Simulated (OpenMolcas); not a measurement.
**Pr³⁺ among point charges: CASSCF levels and susceptibility**

Aim: the splitting of the states of Pr³⁺ in the field of 3 point charges, its lowest levels with spin-orbit coupling and its magnetic susceptibility.

The numbers are computed with OpenMolcas 26.06 (state-averaged CASSCF, spin-orbit coupling by RASSI with atomic mean-field integrals), except any that are marked as measured or tabulated.

## Step 1: The atom as given

| Quantity | Value |
| --- | --- |
| Species | Pr³⁺ (praseodymium, Z = 59, 56 electrons) |
| Basis | ANO-RCC-VDZP [7s6p4d2f1g], 68 functions |
| Scalar Hamiltonian | DKH2, point nucleus |
| Inactive shells | 1s 2s 2p 3s 3p 3d 4s 4p 4d 5s 5p |
| Active space | 2 electrons in 7 orbitals (4f) |
| Some configurations of this space | 4f2 |
| Orbitals | optimised for the highest spin of each parity, averaged over all roots |

The outer shells:

4f2
```
4f [↑ ][↑ ][  ][  ][  ][  ][  ]
```

The ion sits among 3 point charges of -1 e arranged as a planar triangle (D3h), 2.65 Å from the ion.

The work runs as a chain of OpenMolcas steps in one folder; each step below is one input file. Labels, J, g values, rates, χT and fits are worked out afterwards by a script from the matrices that RASSI stores.

## Step 2: One- and two-electron integrals

Contents of a.inp:

```
&GATEWAY
Coord
1

Pr 0.0 0.0 0.0
Basis=ANO-RCC-VDZP
Group=NoSym
NoMove
AngMom=0.0 0.0 0.0
AMFI
XField
3 Angstrom 0
2.650000 0.000000 0.000000 -1.000000
-1.325000 2.294967 0.000000 -1.000000
-1.325000 -2.294967 0.000000 -1.000000
&SEWARD
```

Command:

```bash
$ OMP_NUM_THREADS=1 MOLCAS_MEM=2252 MOLCAS_PROJECT=a pymolcas a.inp > a.log
```

Standard output:

```text
Basis set label: PR.ANO-RCC...7S6P4D2F1G.

      Electronic valence basis set:
      ------------------
      Associated Effective Charge  59.000000 au
      Associated Actual Charge     59.000000 au
      Nuclear Model: Point charge

      Shell  nPrim  nBasis  Cartesian Spherical Contaminant
         s      25       7        X
         p      22       6        X
         d      15       4                 X
         f      11       2                 X
         g       4       1                 X
                  Relativistic Douglas-Kroll-Hess integrals:
                    - DKH order of Hamiltonian: 2
                    - DKH order of Properties : 0
                  Atomic mean-field integrals
```

## Step 3: CASSCF: triplets, 21 roots

Contents of a.inp:

```
&RASSCF
FileOrb=start.orb
Symmetry=1
Spin=3
nActEl=2 0 0
Inactive=27
Ras2=7
CIRoot=21 21 1
SDav=21
CIMx=300
Iter=120 100
PrWF=0.3
OrbListing=Nothing
MaxOrb=0
>>> COPY $Project.JobIph JOB001
```

start.orb holds the contracted functions of the basis, ordered by shell, or the orbitals of the step before.

Standard output, cut to the lines that bear on the results:

```text
[...]
      Number of active orbitals                  7
[...]
      Spin quantum number                      1.0
[...]
      Active orbitals                            7
[...]
      Number of CSFs                            21
      Number of root(s) required                21
[...]
      Convergence after 10 iterations
[...]
      Natural orbitals and occupation numbers for root  1
      sym 1:   0.014234   0.338309   0.647458  -0.000000   0.647458   0.338309   0.014234
      Natural orbitals and occupation numbers for root  2
      sym 1:   0.019729   0.362621   0.362621   0.617650   0.617650   0.019729  -0.000000
      Natural orbitals and occupation numbers for root  3
      sym 1:   0.000000   0.364992   0.364992   0.018725   0.616283   0.616283   0.018725
::    RASSCF root number  1 Total energy:  -9230.28622502
::    RASSCF root number  2 Total energy:  -9230.28603346
::    RASSCF root number  3 Total energy:  -9230.28603346
[...]
::    RASSCF root number 18 Total energy:  -9230.25671474
::    RASSCF root number 19 Total energy:  -9230.15874807
::    RASSCF root number 20 Total energy:  -9230.15874807
::    RASSCF root number 21 Total energy:  -9230.15377337
```

## Step 4: CASSCF: singlets, 28 roots

Contents of a.inp:

```
&RASSCF
FileOrb=start.orb
Symmetry=1
Spin=1
nActEl=2 0 0
Inactive=27
Ras2=7
CIRoot=28 28 1
SDav=28
CIMx=300
Iter=120 100
PrWF=0.3
OrbListing=Nothing
MaxOrb=0
CIOnly
>>> COPY $Project.JobIph JOB002
```

Command:

```bash
$ OMP_NUM_THREADS=1 MOLCAS_MEM=2252 MOLCAS_PROJECT=a pymolcas a.inp > a.log
```

Standard output, cut to the lines that bear on the results:

```text
[...]
      Number of active orbitals                  7
[...]
      Spin quantum number                      0.0
[...]
      Active orbitals                            7
[...]
      Number of CSFs                            28
      Number of root(s) required                28
[...]
      Natural orbitals and occupation numbers for root  1
      sym 1:   0.097096   0.628902   0.014304   0.519900   0.014304   0.628902   0.096592
      Natural orbitals and occupation numbers for root  2
      sym 1:  -0.000000   0.393129   0.393129   0.070411   0.536459   0.536459   0.070411
      Natural orbitals and occupation numbers for root  3
      sym 1:   0.070556   0.070556   0.392661   0.392661   0.536783   0.536783  -0.000000
::    RASSCF root number  1 Total energy:  -9230.25424704
::    RASSCF root number  2 Total energy:  -9230.25403630
::    RASSCF root number  3 Total energy:  -9230.25403630
[...]
::    RASSCF root number 25 Total energy:  -9230.16530725
::    RASSCF root number 26 Total energy:  -9230.16219608
::    RASSCF root number 27 Total energy:  -9230.16219582
::    RASSCF root number 28 Total energy:  -9230.00065680
```

CIOnly: the orbitals of an earlier block are kept, and only the CI is solved.

## Step 5: RASSI: spin-orbit coupling between the states

Contents of a.inp:

```
&RASSI
NrOfJobIphs=2 21 27
1 2 3 4 5 6 7 8 9 10 11 12 13 14 15 16 17 18 19 20 21
1 2 3 4 5 6 7 8 9 10 11 12 13 14 15 16 17 18 19 20 21 22 23 24 25 26 27
IphNames
JOB001
JOB002
EJob
SpinOrbit
DIPRint=1.0
SOCoupling=1000.0
Subsets=2
Property=9
'ANGMOM' 1 'ANGMOM' 2 'ANGMOM' 3 'MLTPL  1' 1 'MLTPL  1' 2 'MLTPL  1' 3
'AMFI' 1 'AMFI' 2 'AMFI' 3
SOProperty=3
'ANGMOM' 1 'ANGMOM' 2 'ANGMOM' 3
```

Command:

```bash
$ OMP_NUM_THREADS=1 MOLCAS_MEM=2252 MOLCAS_PROJECT=a pymolcas a.inp > a.log
```

Standard output, cut to the lines that bear on the results:

```text
SPIN-FREE ENERGIES:
  (Shifted by EMIN (a.u.) =      -9230.2862250181)
 SF State       Relative EMIN(au)   Rel lowest level(eV)    D:o, cm**(-1)      L_eff
     1             0.0000000000        0.0000000000              0.0000         5.0
     2             0.0001915604        0.0052126244             42.0427         5.0
     3             0.0001915604        0.0052126244             42.0427         5.0
     4             0.0007797607        0.0212183688            171.1377         5.0
     5             0.0007797607        0.0212183688            171.1377         5.0
     6             0.0017359719        0.0472382026            381.0018         5.0
     7             0.0018049474        0.0491151214            396.1402         5.0
     8             0.0030475686        0.0829285673            668.8640         5.0
     9             0.0030475686        0.0829285673            668.8640         5.0
    10             0.0042556252        0.1158014614            934.0018         5.0
[...]
Eigenvalues of complex Hamiltonian:
   -----------------------------------
  (Shifted by EMIN (a.u.) =      -9230.2862250181)
 SO State       Relative EMIN(au)   Rel lowest level(eV)    D:o, cm**(-1)     J-value
     1            -0.0120905426        0.0000000000              0.0000         4.0
     2            -0.0118275022        0.0071576949             57.7307         3.9
     3            -0.0118275022        0.0071576928             57.7307         3.9
     4            -0.0110333712        0.0287670993            232.0223         3.5
     5            -0.0110333712        0.0287670981            232.0223         3.5
     6            -0.0097837423        0.0627712342            506.2841         2.9
     7            -0.0097408495        0.0639384061            515.6980         2.9
     8            -0.0083262046        0.1024328538            826.1767         1.6
     9            -0.0083262046        0.1024328538            826.1767         1.6
    10            -0.0016684706        0.2835990263           2287.3804         5.0
    11            -0.0014867450        0.2885440318           2327.2646         4.9
[...]
```

Time for these steps: 11 s (1 thread of Arm Neoverse V1, shared host).

States without spin-orbit coupling:

| state | degeneracy | E (cm-1) | free-ion L (%) |
| --- | --- | --- | --- |
| 3A2 | 1 | 0 | H (100) |
| 3E | 2 | 42 | H (100) |
| 3E | 2 | 171 | H (100) |
| 3A1 | 1 | 381 | H (100) |
| 3A2 | 1 | 396 | H (100) |
| 3E | 2 | 669 | H (100) |
| 3E | 2 | 934 | H (100) |
| 3A1 | 1 | 6269 | F (100) |
| 3A2 | 1 | 6279 | F (100) |
| 3E | 2 | 6440 | F (100) |
| 3E | 2 | 6474 | F (100) |
| 3A2 | 1 | 6477 | F (100) |
| 1A1 | 1 | 7018 | G (100) |
| 1E | 2 | 7065 | G (100) |
| 1E | 2 | 7176 | G (100) |
| 1A1 | 1 | 7289 | G (100) |
| 1A2 | 1 | 7310 | G (100) |
| 1E | 2 | 7410 | G (100) |
| 1E | 2 | 21244 | D (100) |
| 1E | 2 | 21621 | D (100) |
| 1A1 | 1 | 21827 | D (100) |
| 1A1 | 1 | 25259 | I (100) |
| 1E | 2 | 25304 | I (100) |
| 1E | 2 | 25443 | I (100) |

With spin-orbit coupling:

| E (cm-1) | Degeneracy | Label | 2S+1 | J | abs mJ (%) | g |
| --- | --- | --- | --- | --- | --- | --- |
| 0.0 | 1 | A1 | 3 | 4.00 | 0 (100) |  |
| 57.7 | 2 | E | 3 | 4.00 | 1 (100) | 0.00 0.00 1.69 |
| 232.0 | 2 | E | 3 | 4.00 | 2 (100) | 0.00 0.00 3.37 |
| 506.3 | 1 | A2 | 3 | 4.01 | 3 (100) |  |
| 515.7 | 1 | A1 | 3 | 4.00 | 3 (100) |  |
| 826.2 | 2 | E | 3 | 4.00 | 4 (100) | 0.00 0.00 6.55 |
| 2287 | 1 | A2 | 3 | 4.99 | 0 (100) |  |
| 2327 | 2 | E | 3 | 4.99 | 1 (100) | 0.00 0.00 2.04 |
| 2446 | 2 | E | 3 | 4.99 | 2 (100) | 0.00 0.00 4.09 |
| 2631 | 1 | A1 | 3 | 5.00 | 3 (100) |  |
| 2638 | 1 | A2 | 3 | 5.00 | 3 (100) |  |
| 2874 | 2 | E | 3 | 5.00 | 4 (100) | 0.00 0.00 8.28 |
| 3133 | 2 | E | 3 | 5.00 | 5 (100) | 0.00 0.00 10.40 |
| 4660 | 1 | A1 | 3 | 5.99 | 0 (100) |  |
| 4691 | 2 | E | 3 | 5.99 | 1 (100) | 0.00 0.00 2.28 |
| 4783 | 2 | E | 3 | 5.99 | 2 (100) | 0.00 0.00 4.56 |
| 4930 | 1 | A2 | 3 | 5.99 | 3 (100) |  |
| 4941 | 1 | A1 | 3 | 5.99 | 3 (100) |  |
| 5140 | 2 | E | 3 | 5.99 | 4 (100) | 0.00 0.00 9.21 |
| 5372 | 2 | E | 3 | 6.00 | 5 (100) | 0.00 0.00 11.60 |
| 5591 | 2 |  | 3 | 6.00 | 6 (100) | 0.00 0.00 14.00 |
| 7100 | 2 | E | 3 | 2.01 | 2 (100) | 0.00 0.00 2.58 |
| 7241 | 2 | E | 3 | 2.01 | 1 (100) | 0.00 0.00 1.31 |
| 7260 | 1 | A1 | 3 | 2.01 | 0 (100) |  |

The table of states holds 24 of 31 computed; the rest, higher up, is left out. Labels of spin-orbit levels are those of the rotation subgroup (D3 for D3h). Principal g values are given for doublets only; a zero marks a field direction without first-order Zeeman splitting.

Powder χT (cm³ K/mol): 0.08 at 2 K, 0.19 at 5 K, 0.38 at 10 K, 0.74 at 20 K, 1.23 at 50 K, 1.42 at 100 K, 1.49 at 150 K, 1.53 at 200 K, 1.56 at 250 K, 1.58 at 300 K.

Stevens parameters of the J = 4 multiplet, 826 cm⁻¹ wide (cm⁻¹): B20 = 1.722e+01, B40 = -1.994e-02, B60 = -1.760e-04, B66 = 1.829e-03.

## Step 6: Outcome

```
                                            quantity                            value
                                              method                           CASSCF
                              spin-free ground state  3A2, 1-fold in its orbital part
first state of the same spin within the active space                    3E at 42 cm⁻¹
                                        lowest level                        1-fold A1
                                          next level                        57.7 cm⁻¹
                                         χT at 300 K                   1.58 cm³ K/mol
                           effective moment at 300 K                          3.56 μB
```

**Reading.** The spin-free ground state (3A2) comes to 100 % from free-ion H terms and keeps the highest spin of the shell. The singlets rest on orbitals optimised for another spin in at least one step, which raises them against the optimised states. Not all states of the active space went into the spin-orbit step. This is an electrostatic model: the charges have no orbitals.
